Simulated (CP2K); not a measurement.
# InSiH3ClO (SMILES [SiH3][O][In][Cl]): UPBE/DZVP-MOLOPT-SR-GTH (core potential)

Aim: the vertical ionisation energy of InSiH3ClO at UPBE/DZVP-MOLOPT-SR-GTH (core potential), from 2 runs. 

Program for the calculation: CP2K 2026.2.

### Step 1. The molecule

The species is InSiH3ClO (7 atoms), meant as a doublet with charge 0. As SMILES, `[SiH3][O][In][Cl]`. The coordinates come from a PBE0-D4/def2-TZVP relaxation. This is one conformer, not always the lowest.

Bond lengths: Si1–O2 1.634 Å, O2–In3 1.993 Å, In3–Cl4 2.351 Å, Si1–H5 1.491 Å, Si1–H6 1.486 Å, Si1–H7 1.491 Å. Angles: Si1–O2–In3 137.3°, O2–In3–Cl4 115.6°, O2–Si1–H5 111.6°, O2–Si1–H6 108.5°, O2–Si1–H7 111.6°, H5–Si1–H6 108.8°, H5–Si1–H7 107.5°, H6–Si1–H7 108.8°.

### Step 2. The energy at UPBE/DZVP-MOLOPT-SR-GTH (core potential)

Contents of molecule.xyz:

```xyz
7

Si     0.016600     1.144600     0.460800
O      0.203700    -0.441600     0.114500
In    -0.437600    -1.723300    -1.270600
Cl     0.330700    -3.933200    -1.041200
H      0.496200     2.009500    -0.655300
H      0.803700     1.457800     1.681900
H     -1.413400     1.486100     0.709900
```

Contents of molecule.inp:

```
&GLOBAL
  PROJECT molecule
  RUN_TYPE ENERGY
  PRINT_LEVEL MEDIUM
&END GLOBAL

&FORCE_EVAL
  METHOD Quickstep
  &DFT
    BASIS_SET_FILE_NAME BASIS_MOLOPT
    POTENTIAL_FILE_NAME GTH_POTENTIALS
    CHARGE 0
    MULTIPLICITY 2
    UKS T
    &QS
      METHOD GPW
      EPS_DEFAULT 1.0E-10
    &END QS
    &MGRID
      CUTOFF 400
      REL_CUTOFF 50
      NGRIDS 4
    &END MGRID
    # no periodic images
    &POISSON
      PERIODIC NONE
      POISSON_SOLVER MULTIPOLE
    &END POISSON
    # self-consistent field
    &SCF
      SCF_GUESS ATOMIC
      EPS_SCF 1.0E-06
      MAX_SCF 40
      &OT ON
        MINIMIZER CG
        PRECONDITIONER FULL_ALL
      &END OT
      &OUTER_SCF
        EPS_SCF 1.0E-06
        MAX_SCF 8
      &END OUTER_SCF
    &END SCF
    &XC
      &XC_FUNCTIONAL PBE
      &END XC_FUNCTIONAL
    &END XC
    # extra output
    &PRINT
      &MOMENTS
        PERIODIC F
        REFERENCE COM
        MAX_MOMENT 1
      &END MOMENTS
      &MO_CUBES
        NLUMO 3
        NHOMO -1
        WRITE_CUBE F
      &END MO_CUBES
      &HIRSHFELD OFF
      &END HIRSHFELD
    &END PRINT
  &END DFT
  # structure
  &SUBSYS
    # vacuum box
    &CELL
      ABC [angstrom] 9.2 12.9 10
      PERIODIC NONE
    &END CELL
    &TOPOLOGY
      COORD_FILE_NAME molecule.xyz
      COORD_FILE_FORMAT XYZ
      &CENTER_COORDINATES
      &END CENTER_COORDINATES
    &END TOPOLOGY
    &KIND Si
      BASIS_SET DZVP-MOLOPT-SR-GTH-q4
      POTENTIAL GTH-PBE-q4
    &END KIND
    &KIND O
      BASIS_SET DZVP-MOLOPT-SR-GTH-q6
      POTENTIAL GTH-PBE-q6
    &END KIND
    &KIND In
      BASIS_SET DZVP-MOLOPT-SR-GTH-q13
      POTENTIAL GTH-PBE-q13
    &END KIND
    &KIND Cl
      BASIS_SET DZVP-MOLOPT-SR-GTH-q7
      POTENTIAL GTH-PBE-q7
    &END KIND
    &KIND H
      BASIS_SET DZVP-MOLOPT-SR-GTH-q1
      POTENTIAL GTH-PBE-q1
    &END KIND
  &END SUBSYS
&END FORCE_EVAL
```

The run is started by

```bash
$ OMP_NUM_THREADS=1 cp2k.psmp -i molecule.inp -o molecule.out
```

The program printed:

```text
CP2K| version string:                                       CP2K version 2026.2
[...]
 GLOBAL| Method name                                                        CP2K
[...]
 GLOBAL| Run type                                                         ENERGY
[...]
 DFT| Spin unrestricted (spin-polarized) Kohn-Sham calculation               UKS
 DFT| Multiplicity                                                             2
[...]
 DFT| Charge                                                                   0
[...]
 FUNCTIONAL| PBE:
 QS| Method:                                                                 GPW
[...]
 QS| Density cutoff [a.u.]:                                                200.0
[...]
 QS| Relative density cutoff [a.u.]:                                        25.0
[...]
                             - Atoms:                                          7
[...]
                             - Spherical basis functions:                     79
[...]
 Number of electrons:                                                         17
[...]
     1 OT CG       0.15E+00    2.4     0.11317450       -90.2179501436 -9.02E+01
[...]
    27 OT CG       0.23E+00    2.7     0.00000089       -93.0240818098 -4.62E-10
  *** SCF run converged in    27 steps ***
[...]
  Overlap energy of the core charge distribution:               0.00000003413482
  Self energy of the core charge distribution:               -179.68036995429401
  Core Hamiltonian energy:                                     51.56942132624647
  Hartree energy:                                              51.19766395473103
  Exchange-correlation energy:                                -16.11079717060597
  Total energy:                                               -93.02408180978766
[...]
                     Mulliken Population Analysis
 #  Atom  Element  Kind  Atomic population (alpha,beta) Net charge  Spin moment
       1     Si       1         1.986389     1.978244     0.035366     0.008145
       2     O        2         3.325389     3.165392    -0.490781     0.159997
       3     In       3         6.575826     5.938217     0.485957     0.637609
       4     Cl       4         3.686750     3.503461    -0.190211     0.183289
       5     H        5         0.474631     0.474754     0.050616    -0.000123
       6     H        5         0.476635     0.465438     0.057927     0.011197
       7     H        5         0.474380     0.474494     0.051126    -0.000113
 # Total charge and spin       17.000000    16.000000     0.000000     1.000000
[...]
  Dipole moment [Debye]
    X= -0.1399473E+01 Y=  0.1199430E+01 Z= -0.1450294E+01  Total=      2.3453168
[...]
 HOMO - LUMO gap [eV] :    2.027150
 ENERGY| Total FORCE_EVAL ( QS ) energy [hartree]            -93.024081809787660
[...]
```

Run time: 1.9 min. Hardware: 1 thread of Arm Neoverse V2, shared host; peak memory 1.2 GiB.

### Step 3. The singlet cation, same level

Contents of run.inp:

```
&GLOBAL
 PROJECT run
 RUN_TYPE ENERGY
 PRINT_LEVEL MEDIUM
&END GLOBAL

&FORCE_EVAL
 METHOD QUICKSTEP
 &DFT
  BASIS_SET_FILE_NAME BASIS_MOLOPT
  POTENTIAL_FILE_NAME GTH_POTENTIALS
  CHARGE 1
  MULTIPLICITY 1
  &QS
   METHOD GPW
   EPS_DEFAULT 1.0E-10
  &END QS
  ! real-space grids
  &MGRID
   CUTOFF 400
   REL_CUTOFF 50
   NGRIDS 4
  &END MGRID
  ! cluster boundary conditions
  &POISSON
   PERIODIC NONE
   POISSON_SOLVER MULTIPOLE
  &END POISSON
  ! self-consistent field
  &SCF
   SCF_GUESS ATOMIC
   EPS_SCF 1.0E-06
   MAX_SCF 150
   ADDED_MOS 5
   &DIAGONALIZATION
    ALGORITHM STANDARD
   &END DIAGONALIZATION
   &MIXING
    METHOD BROYDEN_MIXING
    ALPHA 0.3
    NBUFFER 8
   &END MIXING
  &END SCF
  ! functional
  &XC
   &XC_FUNCTIONAL PBE
   &END XC_FUNCTIONAL
  &END XC
  ! extra output
  &PRINT
   &MOMENTS
    PERIODIC F
    REFERENCE COM
    MAX_MOMENT 1
   &END MOMENTS
   &MO ON
    ENERGIES T
    OCCUPATION_NUMBERS T
    NDIGITS 6
    &EACH
     QS_SCF 0
    &END EACH
    ADD_LAST NUMERIC
   &END MO
   &HIRSHFELD OFF
   &END HIRSHFELD
  &END PRINT
 &END DFT
 ! structure
 &SUBSYS
  ! box in angstrom
  &CELL
   ABC [angstrom] 9.2 12.9 10
   PERIODIC NONE
  &END CELL
  &COORD
   Si     0.016600     1.144600     0.460800
   O      0.203700    -0.441600     0.114500
   In    -0.437600    -1.723300    -1.270600
   Cl     0.330700    -3.933200    -1.041200
   H      0.496200     2.009500    -0.655300
   H      0.803700     1.457800     1.681900
   H     -1.413400     1.486100     0.709900
  &END COORD
  &TOPOLOGY
   &CENTER_COORDINATES
   &END CENTER_COORDINATES
  &END TOPOLOGY
  &KIND Si
   BASIS_SET DZVP-MOLOPT-SR-GTH-q4
   POTENTIAL GTH-PBE-q4
  &END KIND
  &KIND O
   BASIS_SET DZVP-MOLOPT-SR-GTH-q6
   POTENTIAL GTH-PBE-q6
  &END KIND
  &KIND In
   BASIS_SET DZVP-MOLOPT-SR-GTH-q13
   POTENTIAL GTH-PBE-q13
  &END KIND
  &KIND Cl
   BASIS_SET DZVP-MOLOPT-SR-GTH-q7
   POTENTIAL GTH-PBE-q7
  &END KIND
  &KIND H
   BASIS_SET DZVP-MOLOPT-SR-GTH-q1
   POTENTIAL GTH-PBE-q1
  &END KIND
 &END SUBSYS
&END FORCE_EVAL
```

The run is started by

```bash
$ OMP_NUM_THREADS=1 cp2k.psmp run.inp > run.out
```

The program printed:

```text
CP2K| version string:                                       CP2K version 2026.2
[...]
 GLOBAL| Method name                                                        CP2K
[...]
 GLOBAL| Run type                                                         ENERGY
[...]
 DFT| Spin restricted Kohn-Sham (RKS) calculation                            RKS
 DFT| Multiplicity                                                             1
[...]
 DFT| Charge                                                                   1
[...]
 FUNCTIONAL| PBE:
 QS| Method:                                                                 GPW
[...]
 QS| Density cutoff [a.u.]:                                                200.0
[...]
 QS| Relative density cutoff [a.u.]:                                        25.0
[...]
                             - Atoms:                                          7
[...]
                             - Spherical basis functions:                     79
[...]
 Number of electrons:                                                         32
[...]
     1 NoMix/Diag. 0.30E+00    1.4     1.34446558       -91.8756092659 -9.19E+01
[...]
    23 Broy./Diag. 0.30E+00    1.8     0.00000090       -92.7050919019  8.53E-06
  *** SCF run converged in    23 steps ***
[...]
  Overlap energy of the core charge distribution:               0.00000003413482
  Self energy of the core charge distribution:               -179.68036995429401
  Core Hamiltonian energy:                                     51.20176233965701
  Hartree energy:                                              51.56451904920378
  Exchange-correlation energy:                                -15.79100337059777
  Total energy:                                               -92.70509190189615
[...]
                     Mulliken Population Analysis
 #  Atom  Element  Kind  Atomic population                           Net charge
       1     Si       1          3.806579                              0.193421
       2     O        2          6.420521                             -0.420521
       3     In       3         12.048346                              0.951654
       4     Cl       4          6.953612                              0.046388
       5     H        5          0.931348                              0.068652
       6     H        5          0.908814                              0.091186
       7     H        5          0.930781                              0.069219
 # Total charge                             32.000000                  1.000000
[...]
  Dipole moment [Debye]
    X= -0.1606344E+01 Y=  0.2347949E+01 Z= -0.1287499E+01  Total=      3.1226369
 ENERGY| Total FORCE_EVAL ( QS ) energy [hartree]            -92.705091901896154
[...]
```

It took 41 s on 1 thread of Arm Neoverse V2, shared host; peak memory 1.7 GiB.

### Step 4. Outcome

Level: UPBE/DZVP-MOLOPT-SR-GTH (core potential).

```
                                             quantity         value
                      doublet InSiH3ClO: total energy  -93.02408 Eh
                     doublet InSiH3ClO: dipole moment        2.35 D
doublet InSiH3ClO: HOMO energy (highest over α and β)      -5.88 eV
 doublet InSiH3ClO: LUMO energy (lowest over α and β)      -5.04 eV
                              doublet InSiH3ClO: ⟨S²⟩         0.752
                         singlet cation: total energy  -92.70509 Eh
                          singlet cation: HOMO energy     -12.01 eV
                          singlet cation: LUMO energy     -11.40 eV
                        singlet cation: HOMO–LUMO gap       0.61 eV
   vertical ionisation energy (to the singlet cation)      8.680 eV
```

What this shows: The vertical ionisation energy comes to 8.68 eV (200 kcal/mol). Only the singlet of the ionised species was computed; a triplet could lie lower.
